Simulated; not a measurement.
# Ag3SnO4: from a guess to a relaxed structure, part 3 of 3

Aim: relax a trial structure of Ag3SnO4 and see where it ends.

DFT PBE, scalar-relativistic, plane waves, PAW.

## 5. Final relaxation

The end of the coarse run is made exact in the group found at a tolerance of 0.06 Å and reduced to its primitive cell. The moments had died out, so spin is switched off.

File input.yaml:

```yaml
crystal:
  lattice:
    - [4.7421896167, 0.0, 0.0]
    - [0.0, 4.7421896167, 0.0]
    - [0.0, 0.0, 4.7421896167]
  atoms:
    - { symbol: Ag, position: [0.0, 0.5, 0.5] }
    - { symbol: Ag, position: [0.5, 0.0, 0.5] }
    - { symbol: Ag, position: [0.5, 0.5, 0.0] }
    - { symbol: Sn, position: [0.0, 0.0, 0.0] }
    - { symbol: O, position: [0.5, 0.0, 0.0] }
    - { symbol: O, position: [0.0, 0.5, 0.0] }
    - { symbol: O, position: [0.0, 0.0, 0.5] }
    - { symbol: O, position: [0.5, 0.5, 0.5] }
basis:
  ecutwfc: 420
kpoints:
  mp_grid: { grid: [8, 8, 8] }
hamiltonian:
  xc: pbe
scf:
  occupations: { method: gaussian, width: 0.1 }
output:
  forces: true
  stress: true
  eigenvalues: true
relax:
  adjacent_minimum: "off"
  f_tol: 0.01
  max_steps: 80
  cell: { stress_tol: 0.05 }
```

Run with:

```bash
dft run input.yaml --threads 1 --pin off --max-ram 2560MiB --backend cpu --events-out ev --progress --plain --runs-dir out
```

What it wrote:

```text
Warning: RAYON_NUM_THREADS=1 ignored (pool sized by the plan → 1); use --threads N
Engine: dft, x86_64-unknown-linux-gnu
Pseudopotentials: kind: paw
Pseudopotential: Ag, paw, valence charge 19, recommended cutoff 420 eV (normal), Ag.paw
Pseudopotential: Sn, paw, valence charge 14, recommended cutoff 420 eV (normal), Sn.paw
Pseudopotential: O, paw, valence charge 6, recommended cutoff 420 eV (normal), O.paw
Functional definition: PBE
  parameter kappa = 0.804
  parameter beta = 0.06672455060314922
  exchange = pbe_x(kappa = kappa, mu = beta*pi^2/3)
  correlation = pbe_c(beta = beta)
Crystal: 8 atoms, lattice volume = 106.644 Å³
Basis set: ecut = 420 eV, 2103 PW (Γ), exchange–correlation on 64×64×64 points (8 copies of the dense FFT grid, shifted against one another)
Bands: 57, of which v1, the nominal top of the filled ones, is band 48 counted from 1 (47 counted from 0)
Symmetry: 48 space group operations
Space group: Pm-3m (ITA 221), of the structure as read, at distance tolerance 4.7e-5 Å
k-points: 35 of 512
Non-local potential: Ag, projectors of the file, l = 0: 3, l = 1: 2, l = 2: 2, l = 3: 1
Non-local potential: Sn, projectors of the file, l = 0: 2, l = 1: 2, l = 2: 2, l = 3: 2
Non-local potential: O, projectors of the file, l = 0: 2, l = 1: 2, l = 2: 1
PAW form: soft (Blöchl's): semilocal exchange-correlation on the pseudo side does not see the compensation charge
PAW one-centre angular grid: Ag, 590 points (default); XC on 64 Gauss nodes
PAW one-centre angular grid: Sn, 590 points (default); XC on 64 Gauss nodes
PAW one-centre angular grid: O, 110 points (default); XC on 64 Gauss nodes
Initial density: superposition of atomic densities (neutral atoms: chi_scale 0, normalization atom), corrected by the library's trained network
Initial wavefunctions: pseudopotential atomic-orbital guess
Functional: x = pbe(κ = 0.804, μ = 0.2195149727645171), c = pbe(β = 0.06672455060314922)
SCF iter   1: F=—  HF=-31058.128400 eV  |F-HF|=—  |Δ(HF+E_count)|=         —  Δρ=5.63e-3  dr2=2.48e-2  ethr=1.77e-3  ⟨swp⟩=5.8  Hψ=6927  notcnv=0  defer=21
preconditioner: auto → Kerker (q_TF=auto, 2.676 Å⁻¹)  [metal: Δε(μ)=0.004 eV  Ē_g=12.729 eV  σ=0.100 eV  W_gap=0.02  n_scr=32 (ndim 8)  ℏωp=30.3 eV  f_vac=0.000  D(μ)=5.34/eV (n_scr^D=56)]
SCF iter   2: F=—  HF=-31058.124031 eV  |F-HF|=—  |Δ(HF+E_count)|=   4.37e-3  Δρ=2.38e-3  dr2=4.83e-3  ethr=2.61e-5  ⟨swp⟩=1.9  Hψ=2714  notcnv=0  defer=33
SCF iter   3: F=—  HF=-31058.123300 eV  |F-HF|=—  |Δ(HF+E_count)|=   7.31e-4  Δρ=4.68e-4  dr2=1.84e-4  ethr=5.09e-6  ⟨swp⟩=2.2  Hψ=2641  notcnv=0  defer=33
SCF iter   4: F=—  HF=-31058.123309 eV  |F-HF|=—  |Δ(HF+E_count)|=   9.06e-6  Δρ=1.16e-4  dr2=1.26e-5  ethr=1.94e-7  ⟨swp⟩=2.2  Hψ=3141  notcnv=0  defer=33
SCF iter   5: F=—  HF=-31058.123484 eV  |F-HF|=—  |Δ(HF+E_count)|=   1.75e-4  Δρ=3.85e-5  dr2=1.83e-6  ethr=1.32e-8  ⟨swp⟩=2.0  Hψ=3145  notcnv=0  defer=33
SCF iter   6: F=—  HF=-31058.123484 eV  |F-HF|=—  |Δ(HF+E_count)|=   4.95e-7  Δρ=1.19e-5  dr2=1.49e-7  ethr=1.93e-9  ⟨swp⟩=2.0  Hψ=2869  notcnv=0  defer=33
SCF iter   7: F=-31058.123485 eV  HF=-31058.123485 eV  |F-HF|=1.61e-9  |Δ(HF+E_count)|=   6.50e-8  Δρ=2.76e-6  dr2=9.64e-9  ethr=1.05e-10  ⟨swp⟩=8.5  Hψ=7573  notcnv=0
SCF 1 converged in 7 iterations: F = -31058.123485 eV  dr2 = 9.64e-9
relax step   1: F+E_penalty+E_count = -31058.12348456 eV  Δ(F+E_penalty+E_count) = +0.000e0 eV  max|allowed force component| = 8.993e-29 eV/Å  Δτ_max = 0.0000 Å  P = +0.104 GPa  Ω = 106.644 Å³  (7 SCF iters, dr2 threshold 1.00e-7 eV, accepted)
Crystal: 8 atoms, lattice volume = 106.752 Å³
Initial density: handed on by an earlier stage of this run
Initial wavefunctions: those handed on with the density
iter 1 solved again at ethr=8.51e-9 eV; its pass at ethr=3.10e-3 eV (dr2=8.08e-6 eV) is discarded
SCF iter   1: F=—  HF=-31058.123018 eV  |F-HF|=—  |Δ(HF+E_count)|=         —  Δρ=8.36e-5  dr2=6.26e-6  ethr=8.51e-9  ⟨swp⟩=2.0  Hψ=7530  notcnv=0
preconditioner: auto → Kerker (q_TF=auto, 2.676 Å⁻¹)  [metal: Δε(μ)=0.021 eV  Ē_g=12.723 eV  σ=0.100 eV  W_gap=0.12  n_scr=32 (ndim 8)  ℏωp=30.3 eV  f_vac=0.000  D(μ)=5.46/eV (n_scr^D=56)]
SCF iter   2: F=—  HF=-31058.123178 eV  |F-HF|=—  |Δ(HF+E_count)|=   1.60e-4  Δρ=3.43e-5  dr2=1.60e-6  ethr=6.59e-9  ⟨swp⟩=2.0  Hψ=3070  notcnv=0
SCF iter   3: F=—  HF=-31058.123178 eV  |F-HF|=—  |Δ(HF+E_count)|=   2.22e-7  Δρ=8.76e-6  dr2=1.73e-7  ethr=1.68e-9  ⟨swp⟩=2.1  Hψ=2720  notcnv=0
iter 4 did not close the SCF: its close was put off for the readings that it lacked (scf_convergence_deferred on its scf_iter line)
SCF iter   4: F=-31058.123178 eV  HF=-31058.123178 eV  |F-HF|=9.13e-9  |Δ(HF+E_count)|=   1.19e-8  Δρ=2.92e-6  dr2=1.84e-8  ethr=1.82e-10  ⟨swp⟩=1.4  Hψ=2064  notcnv=0
iter 5 did not close the SCF: its close was put off for the readings that it lacked (scf_convergence_deferred on its scf_iter line)
SCF iter   5: F=-31058.123178 eV  HF=-31058.123178 eV  |F-HF|=5.28e-10  |Δ(HF+E_count)|=  5.75e-10  Δρ=1.22e-6  dr2=1.23e-9  ethr=1.94e-11  ⟨swp⟩=2.2  Hψ=2699  notcnv=0
SCF iter   6: F=-31058.123178 eV  HF=-31058.123178 eV  |F-HF|=1.09e-11  |Δ(HF+E_count)|=  9.82e-11  Δρ=3.30e-7  dr2=1.23e-10  ethr=1.30e-12  ⟨swp⟩=2.0  Hψ=5902  notcnv=0
SCF 2 converged in 6 iterations: F = -31058.123178 eV  dr2 = 1.23e-10
relax step   2: F+E_penalty+E_count = -31058.12317768 eV  Δ(F+E_penalty+E_count) = +3.069e-4 eV  max|allowed force component| = 1.683e-28 eV/Å  Δτ_max = 0.0000 Å  P = -0.026 GPa  Ω = 106.752 Å³  energy of the carried Pulay correction = -3.330e-4 eV  (6 SCF iters, dr2 threshold 2.69e-8 eV, accepted)
Initial wavefunctions: pseudopotential atomic-orbital guess (no wavefunctions were taken with the density)
iter 1 solved again at ethr=1.27e-8 eV; its pass at ethr=3.10e-3 eV (dr2=1.21e-5 eV) is discarded
SCF iter   1: F=—  HF=-31058.123457 eV  |F-HF|=—  |Δ(HF+E_count)|=         —  Δρ=1.69e-5  dr2=6.62e-8  ethr=1.27e-8  ⟨swp⟩=4.1  Hψ=12569  notcnv=0
preconditioner: auto → Kerker (q_TF=auto, 2.676 Å⁻¹)  [metal: Δε(μ)=0.021 eV  Ē_g=12.724 eV  σ=0.100 eV  W_gap=0.12  n_scr=32 (ndim 8)  ℏωp=30.3 eV  f_vac=0.000  D(μ)=5.46/eV (n_scr^D=56)]
SCF iter   2: F=—  HF=-31058.123620 eV  |F-HF|=—  |Δ(HF+E_count)|=   1.63e-4  Δρ=9.00e-6  dr2=1.94e-8  ethr=6.96e-11  ⟨swp⟩=3.0  Hψ=4665  notcnv=0
SCF iter   3: F=—  HF=-31058.123620 eV  |F-HF|=—  |Δ(HF+E_count)|=   1.49e-8  Δρ=5.87e-6  dr2=8.13e-9  ethr=2.05e-11  ⟨swp⟩=1.0  Hψ=1995  notcnv=0
SCF iter   4: F=—  HF=-31058.123620 eV  |F-HF|=—  |Δ(HF+E_count)|=   1.38e-8  Δρ=1.19e-6  dr2=5.15e-10  ethr=8.56e-12  ⟨swp⟩=2.0  Hψ=3051  notcnv=0
iter 5 did not close the SCF: its close was put off for the readings that it lacked (scf_convergence_deferred on its scf_iter line)
SCF iter   5: F=-31058.123620 eV  HF=-31058.123620 eV  |F-HF|=8.00e-11  |Δ(HF+E_count)|=  6.69e-10  Δρ=4.42e-7  dr2=7.71e-11  ethr=1.00e-12  ⟨swp⟩=2.0  Hψ=3011  notcnv=0
SCF iter   6: F=-31058.123620 eV  HF=-31058.123620 eV  |F-HF|=2.18e-11  |Δ(HF+E_count)|=  6.55e-11  Δρ=2.63e-7  dr2=2.22e-11  ethr=1.00e-12  ⟨swp⟩=2.3  Hψ=5822  notcnv=0
SCF 3 converged in 6 iterations: F = -31058.123620 eV  dr2 = 2.22e-11
relax step   3: F+E_penalty+E_count = -31058.12362022 eV  Δ(F+E_penalty+E_count) = -4.425e-4 eV  max|allowed force component| = 1.018e-28 eV/Å  Δτ_max = 0.0000 Å  P = -0.022 GPa  Ω = 106.752 Å³  stress off target by 2.15e-2 GPa  SCF on the basis re-selected at this cell (its energy is not comparable with the rows above)  (6 SCF iters)
basis re-selected at this cell: Δ(F+E_penalty+E_count) = -4.425e-4 eV, ΔP = +0.004 GPa vs the last step (what re-selecting the basis moved, of the pressure what is left beyond the Pulay correction that the steps carried, after the strain that the cell walked since its last selection, with what the two solves' SCF thresholds leave and, on support functions, any second-order correction that the steps lacked; it is no measure of the basis error at this ecutwfc). This SCF's stress stands 2.15e-2 GPa from its target on what of the cell is left free (relax.cell.stress_tol is 5.00e-2 GPa) and its largest allowed force component is 1.02e-28 eV/Å (relax.f_tol is 1.00e-2 eV/Å): within both
SCF converged after 6 iterations
Free energy (F): -31058.123620 eV
Harris-Foulkes:  -31058.123620 eV  (|F-HF|=2.18e-11)
Internal energy: -31058.096335 eV  (E = F + TS)
E sigma→0 (E₀):  -31058.109978 eV
Entropy (-TS):   -0.027285 eV (-3.411 meV/atom)
Fermi energy:    12.430428 eV
--- Per-component energies (eV) ---
  E_band       = -873.207890
  E_kinetic    = 2454.535985
  E_local      = -9116.219249  (includes V_loc(G=0)·N_el)
  E_nonlocal   = 408.646854
  E_hartree    = 4141.749107
  E_xc         = -1225.611105
  E_vxc        = -1168.508851  (∫ρ·V_xc dr)
  E_paw        = -16476.261054  (= ΣΔE_a)
  E_vpaw       = -1735.170833  (= ΣTr[D̂ρ^β])
  E_aug_tail   = 0.010109  (compensation charges beyond the density's cutoff)
  E_ewald      = -11244.946981
  E_smearing   = -0.027285  (= −TS)
  E_closure    = -0.000000  (closes the sum)
  Σ components = -31058.123620   (vs F -31058.123620, Δ=0.00e0)
--- Forces (eV/Å), atoms counted from 1 ---
  atom   1  Ag     0.00000000    -0.00000000     0.00000000
  atom   2  Ag    -0.00000000     0.00000000     0.00000000
  atom   3  Ag     0.00000000     0.00000000     0.00000000
  atom   4  Sn    -0.00000000    -0.00000000    -0.00000000
  atom   5  O      0.00000000    -0.00000000     0.00000000
  atom   6  O     -0.00000000     0.00000000     0.00000000
  atom   7  O      0.00000000     0.00000000     0.00000000
  atom   8  O      0.00000000    -0.00000000     0.00000000
  max |Σ_I F_I| component: 2.63e-28 eV/Å
--- Stress (GPa, compression-positive) ---
       -0.021504      -0.000000       0.000000
       -0.000000      -0.021504      -0.000000
        0.000000      -0.000000      -0.021504
  P = ⅓ Tr σ = -0.0215 GPa (-0.215 kbar)
--- Band table (eV; the first three rows and the last of 35) ---
  k-point 0: bands = ["-78.2589", "-78.2573", "-78.2573", "-41.7726", "-41.7726", "-41.7726", "-41.7655", "-41.7655", "-41.7655", "-41.7528", "-41.7528", "-41.7528", "-9.3169", "-9.3169", "-9.1510", "-9.1510", "-9.1510", "-6.1166", "-5.0976", "-5.0976", "-4.7617", "6.8184", "6.8184", "6.8184", "8.0990", "8.5828", "8.5828", "8.5828", "8.9932", "8.9932", "8.9932", "9.2192", "9.2192", "9.2192", "9.3496", "9.3496", "9.3496", "9.5416", "9.5416", "9.7885", "9.9007", "9.9007", "10.0563", "10.0563", "10.0563", "10.0725", "10.2041", "10.2041", "10.2041", "13.9425", "17.4266", "17.4266", "18.9233", "18.9233", "18.9233", "22.6530", "22.6530"]
  k-point 1: bands = ["-78.2589", "-78.2574", "-78.2573", "-41.7723", "-41.7723", "-41.7720", "-41.7655", "-41.7655", "-41.7655", "-41.7533", "-41.7530", "-41.7530", "-9.3164", "-9.3043", "-9.1512", "-9.1512", "-9.1509", "-6.0842", "-5.1436", "-5.0876", "-4.7545", "6.5460", "6.8093", "6.8093", "7.9234", "8.4906", "8.4906", "8.5977", "8.6543", "8.9075", "8.9075", "8.9542", "9.2598", "9.2598", "9.3242", "9.3331", "9.4340", "9.4340", "9.5520", "9.8322", "9.9768", "10.0564", "10.0837", "10.0837", "10.2599", "10.2989", "10.2989", "10.4064", "10.7233", "14.2078", "17.3874", "17.6056", "18.9153", "18.9153", "18.9738", "22.0268", "22.0268"]
  k-point 2: bands = ["-78.2587", "-78.2575", "-78.2573", "-41.7713", "-41.7713", "-41.7705", "-41.7658", "-41.7658", "-41.7655", "-41.7550", "-41.7537", "-41.7537", "-9.3151", "-9.2735", "-9.1519", "-9.1519", "-9.1509", "-5.9906", "-5.2711", "-5.0635", "-4.7365", "6.1345", "6.7869", "6.7869", "7.4405", "7.9914", "8.2849", "8.3372", "8.3372", "8.6366", "8.7421", "8.7421", "9.2901", "9.2952", "9.2952", "9.5743", "9.6017", "9.6017", "9.8128", "9.9016", "10.0566", "10.1225", "10.1998", "10.1998", "10.4677", "10.4677", "10.7511", "11.0424", "11.3036", "14.8890", "17.2041", "18.1093", "18.8978", "18.8978", "19.1202", "21.2958", "21.2958"]
  k-point 34: bands = ["-78.2579", "-78.2579", "-78.2579", "-41.7742", "-41.7742", "-41.7742", "-41.7730", "-41.7590", "-41.7590", "-41.7590", "-41.7505", "-41.7505", "-9.1782", "-9.1782", "-9.1563", "-9.1563", "-9.1563", "-5.4356", "-5.4356", "-5.4356", "-4.5772", "3.2564", "6.4339", "6.4339", "6.4339", "7.2009", "7.2009", "7.2009", "7.5013", "7.5013", "7.5013", "8.7492", "8.7492", "9.8148", "9.8148", "9.8148", "9.8170", "10.3618", "10.3618", "10.3618", "10.3852", "10.3852", "12.8008", "12.8008", "12.8008", "13.0075", "13.0075", "13.0075", "14.6406", "14.6406", "14.6406", "14.9136", "17.1816", "19.6502", "19.6502", "19.6502", "21.6419"]
--- Relaxed structure (2 steps of the walk, 2 accepted, 1 SCFs on fresh bases) ---
  F+E_penalty+E_count = -31058.12362022 eV   max|allowed force component| = 1.018e-28 eV/Å   (the final SCF, on the basis selected at the relaxed cell)
  cell:  # Å, volume = 106.7520 Å³
    - [4.7437880683545135, -4.0103948935553704e-36, -2.0061770254033706e-36]
    - [-4.0103948935553704e-36, 4.7437880683545135, 2.0061770254033706e-36]
    - [-2.0061770254033706e-36, 2.0061770254033706e-36, 4.7437880683545135]
  atoms:
    - { symbol: Ag, position: [-3.40835112684793e-39, 0.49999999999999994, 0.49999999999999994] }
    - { symbol: Ag, position: [0.49999999999999994, 7.746252561018877e-40, 0.49999999999999994] }
    - { symbol: Ag, position: [0.49999999999999994, 0.49999999999999994, -1.3685046191132222e-39] }
    - { symbol: Sn, position: [-3.408351126848025e-39, 5.680585211413376e-40, 6.971627304916415e-40] }
    - { symbol: O, position: [0.49999999999999994, 1.394325460983356e-39, 2.840292605706991e-40] }
    - { symbol: O, position: [-3.4083511268479716e-39, 0.49999999999999994, 2.840292605706991e-40] }
    - { symbol: O, position: [-4.234618066689971e-39, 1.187758726022783e-39, 0.49999999999999994] }
    - { symbol: O, position: [0.49999999999999994, 0.49999999999999994, 0.49999999999999994] }
```

It took 41 s on 1 thread of Intel Xeon at 2.70GHz, shared host; peak memory 0.5 GiB.

Relaxation path:

| step | E - E(step 1) (eV/cell) | largest force component (eV/Å) | pressure (GPa) | volume (Å³) |
| --- | --- | --- | --- | --- |
| 1 | 0.0000 | 0.0000 | 0.10 | 106.64 |
| 2 | 0.0003 | 0.0000 | -0.03 | 106.75 |
| 3 | -0.0001 | 0.0000 | -0.02 | 106.75 |

Step 1 is the start. Step 3 repeats the geometry before it on a plane-wave basis chosen anew for that cell, so its energy need not be comparable with the rows above.

|  | before | after | change |
| --- | --- | --- | --- |
| a (Å) | 4.742 | 4.744 | 0.0 % |
| b (Å) | 4.742 | 4.744 | 0.0 % |
| c (Å) | 4.742 | 4.744 | 0.0 % |
| volume (Å³/atom) | 13.33 | 13.34 | +0.1 % |
| shortest distance (Å) | 2.371 | 2.372 | 0.0 % |
| space group (0.01 Å) | Pm-3m | Pm-3m | same |

Forces and stress were held to the start's 48 operations: a distortion of lower symmetry was not tested.

## 6. Summary of results

What follows sums up all 3 parts. Changes of volume or cell count from the first structure of part 1.

| quantity | value |
| --- | --- |
| symmetry at the end (tolerance 0.05 Å) | space group Pm-3m (No. 221) |
| conventional cell | a = 4.744 Å, b = 4.744 Å, c = 4.744 Å, α = 90.00°, β = 90.00°, γ = 90.00° |
| volume | 13.34 Å³/atom |
| energy over the elements (uncorrected; H, N, O, F and Cl as molecules), grey Sn | -0.30 eV/atom |
| gap on the mesh | none (metal) |

The space group Pm-3m (No. 221) is kept, and the volume per atom shrinks by 23.8 % from the first guess. A negative formation energy is needed for stability but isn't enough; other structures and compounds were not set against it here. No finished test with a distortion of lower symmetry is shown, so the end may be a saddle point. Some metallic runs here have no spin polarisation while others do; where cell and settings agree, the difference is what magnetism gains. Other magnetic orders were not searched.
